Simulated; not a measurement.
**C2H4ClI: harmonic frequencies at the relaxed geometry from a Python script**

The task is harmonic frequencies at the relaxed geometry, for C2H4ClI. SMILES: ClCCI.

Computed with the Python package of the program. Level of theory: PBE/def2-SVP.

## Step 1: The system

Bond lengths: Cl1–C2 1.729 Å, C2–C3 1.517 Å, C3–I4 2.098 Å, C2–H5 1.106 Å, C2–H6 1.101 Å, C3–H7 1.086 Å, C3–H8 1.164 Å. Angles: Cl1–C2–C3 110.1°, Cl1–C2–H5 109.7°, Cl1–C2–H6 106.0°, C3–C2–H5 111.5°, C3–C2–H6 111.6°, H5–C2–H6 107.7°, C2–C3–I4 114.0°, C2–C3–H7 111.4°, C2–C3–H8 106.2°, I4–C3–H7 113.9°, I4–C3–H8 105.9°, H7–C3–H8 104.4°.

The script holds or builds the structure itself.

## Step 2: The code

Contents of freq_c2h4cli.py:

```python
"""Vibrations and zero-point energy of C2H4ClI."""

import itertools

import dft
from ase import Atoms
from ase.data import atomic_numbers, covalent_radii
from ase.thermochemistry import IdealGasThermo
import numpy as np

GEOMETRY = """
Cl   -1.69170    1.00530    0.62380
C    -0.02860    0.74280    0.23250
C     0.20950   -0.72340   -0.07650
I    -0.39700   -1.29940   -2.00040
H     0.26140    1.38890   -0.61720
H     0.54530    1.06990    1.11350
H    -0.17000   -1.36250    0.71500
H     1.36320   -0.87860   -0.04660
"""

system = dft.Crystal.molecule()
for line in GEOMETRY.strip().splitlines():
    symbol, *xyz = line.split()
    system = system.atom(symbol, [float(v) for v in xyz])

calc = (
    system.calculation()
    .basis(gaussian="def2-SVP")
    .functional("pbe")
    .scf(lower_state_search="standard")
)
symbols = [site.symbol for site in system.cartesian_sites]
start = np.array([site.position_ang for site in system.cartesian_sites], dtype=float)
r = calc.relax(force_tolerance=0.003).run(threads=1, pin="off").report
end = np.array(r["positions_ang"])

# pairs closer than 1.2 times the sum of covalent radii, before or after
radius = [covalent_radii[atomic_numbers[s]] for s in symbols]
span = lambda where, i, j: np.linalg.norm(where[i] - where[j])
bonded = [(i, j) for i, j in itertools.combinations(range(len(symbols)), 2) if min(span(start, i, j), span(end, i, j)) < 1.2 * (radius[i] + radius[j])]
print("pair        before    after (A)")
for i, j in bonded:
    print(f"{symbols[i]}{i}-{symbols[j]}{j}".ljust(10), f"{span(start, i, j):8.4f} {span(end, i, j):8.4f}")
for first, second in list(itertools.combinations(bonded, 2)):
    shared = set(first) & set(second)
    if shared and symbols[(j := shared.pop())] != "H":
        i, k = sorted((set(first) | set(second)) - {j})
        u, v = end[i] - end[j], end[k] - end[j]
        angle = np.degrees(np.arccos(np.clip(u @ v / np.linalg.norm(u) / np.linalg.norm(v), -1, 1)))
        print(f"final angle {symbols[i]}{i}-{symbols[j]}{j}-{symbols[k]}{k}: {angle:.2f} deg")

# same settings at the minimum
minimum = dft.Crystal.molecule()
for symbol, place in zip(symbols, end):
    minimum = minimum.atom(symbol, place.tolist())
vibrating = minimum.calculation()
vibrating = vibrating.basis(gaussian="def2-SVP")
vibrating = vibrating.functional("pbe").scf(lower_state_search="standard")
vibrating = vibrating.phonons(temperatures=(100, 500, 100))
vib = vibrating.run(threads=1, pin="off").report["vibrations"]
sums = vib["harmonic_sums"]
modes = [m["omega_inv_cm"] for m in sums["modes_at_gamma"] if m["rigid_motion"] == "no"]
print("frequencies (1/cm):", " ".join(f"{w:.0f}" for w in modes))
print("imaginary modes:", sum(w < 0 for w in modes), " zero-point energy:", round(sums["zero_point_energy_ev"], 4), "eV")
# rigid rotor and ideal gas, symmetry number taken as one
gas = IdealGasThermo(vib_energies=[w / 8065.544 for w in modes if w > 0], geometry="linear" if len(modes) == 3 * len(symbols) - 5 else "nonlinear",
                     atoms=Atoms(symbols, positions=end), symmetrynumber=1, spin=0.0)
print(f"H(298 K) - E = {gas.get_enthalpy(298.15, verbose=False):.4f} eV")
print(f"S(298 K, 1 bar) = {96485.33 * gas.get_entropy(298.15, 1e5, verbose=False):.1f} J/(mol K) with symmetry number 1")
```

## Step 3: Running it

Launch:

```console
> python freq_c2h4cli.py
```

Log:

```text
pair        before    after (A)
Cl0-C1       1.7286   1.7973
C1-C2        1.5172   1.5125
C1-H4        1.1061   1.1072
C1-H5        1.1011   1.1106
C2-I3        2.0979   2.1820
C2-H6        1.0858   1.1055
C2-H7        1.1645   1.1070
final angle Cl0-C1-C2: 113.30 deg
final angle Cl0-C1-H4: 107.56 deg
final angle Cl0-C1-H5: 106.76 deg
final angle C2-C1-H4: 111.91 deg
final angle C2-C1-H5: 108.65 deg
final angle C1-C2-I3: 114.04 deg
final angle C1-C2-H6: 111.91 deg
final angle C1-C2-H7: 110.28 deg
final angle H4-C1-H5: 108.43 deg
final angle I3-C2-H6: 105.48 deg
final angle I3-C2-H7: 105.13 deg
final angle H6-C2-H7: 109.67 deg
frequencies (1/cm): 89 225 360 495 656 798 881 1011 1077 1135 1202 1265 1377 1392 2992 3029 3068 3110
imaginary modes: 0  zero-point energy: 1.4979 eV
H(298 K) - E = 1.6620 eV
S(298 K, 1 bar) = 326.6 J/(mol K) with symmetry number 1
```

Run time: 1.9 min. Hardware: 1 thread of Arm Neoverse V1, shared host; peak memory 0.25 GiB.

## Step 4: The engine's runs

One row for each of the 2 runs:

```
run  kind of run  energy from run 2 (eV)  SCF cycles in all  CPU time (s)
  1   relaxation                  0.0000                 78            24
  2      phonons                  0.0000                305            87
```

## Step 5: The relaxation of run 1, step by step

Relaxation path:

```
step  energy from step 1 (eV)  largest force component (eV/Å)
   1                   0.0000                          3.1404
   2                  -0.1957                          0.7618
   3                  -0.2233                          0.5248
   4                  -0.2298                          0.0700
   5                  -0.2272                          0.1460
   6                  -0.2308                          0.0152
   7                  -0.2308                          0.0022
```

Step 1 is the start. Step 5 was tried and not accepted.

Before: Bond lengths: Cl1–C2 1.729 Å, C2–C3 1.517 Å, C3–I4 2.098 Å, C2–H5 1.106 Å, C2–H6 1.101 Å, C3–H7 1.086 Å, C3–H8 1.164 Å. Angles: Cl1–C2–C3 110.1°, Cl1–C2–H5 109.7°, Cl1–C2–H6 106.0°, C3–C2–H5 111.5°, C3–C2–H6 111.6°, H5–C2–H6 107.7°, C2–C3–I4 114.0°, C2–C3–H7 111.4°, C2–C3–H8 106.2°, I4–C3–H7 113.9°, I4–C3–H8 105.9°, H7–C3–H8 104.4°.

After: Bond lengths: Cl1–C2 1.797 Å, C2–C3 1.513 Å, C3–I4 2.182 Å, C2–H5 1.107 Å, C2–H6 1.111 Å, C3–H7 1.106 Å, C3–H8 1.107 Å. Angles: Cl1–C2–C3 113.3°, Cl1–C2–H5 107.6°, Cl1–C2–H6 106.8°, C3–C2–H5 111.9°, C3–C2–H6 108.7°, H5–C2–H6 108.4°, C2–C3–I4 114.0°, C2–C3–H7 111.9°, C2–C3–H8 110.3°, I4–C3–H7 105.5°, I4–C3–H8 105.1°, H7–C3–H8 109.7°.

## Step 6: Harmonic frequencies

Frequencies (cm⁻¹; negative: imaginary): 89, 225, 360, 495, 656, 798, 881, 1011, 1077, 1135, 1202, 1265, 1377, 1392, 2992, 3029, 3068, 3110.

## Step 7: What came out

| quantity | value |
| --- | --- |
| runs compared | 2 |
| moves of the relaxation of run 1 | 5 |
| energy gained in run 1 | 0.231 eV |
| last largest force component of run 1 | 0.0022 eV/Å |
| highest frequency | 3110 cm⁻¹ |
| imaginary modes | 0 |
| zero-point energy | 1.498 eV |

What this shows: Run 1: The relaxation took 5 moves; the largest shift is 0.143 Å. All frequencies are real, so the geometry is a minimum. The values are harmonic; measured fundamentals also hold anharmonic shifts, mostly downward for stretches. The frequencies are harmonic and unscaled, in a modest basis. def2 sets replace the cores of elements past krypton by effective core potentials. The result belongs to the one conformer reached from this start, and soft torsions count as harmonic oscillators. The entropy takes a symmetry number of 1; a symmetric molecule's is lower by R ln(sigma).
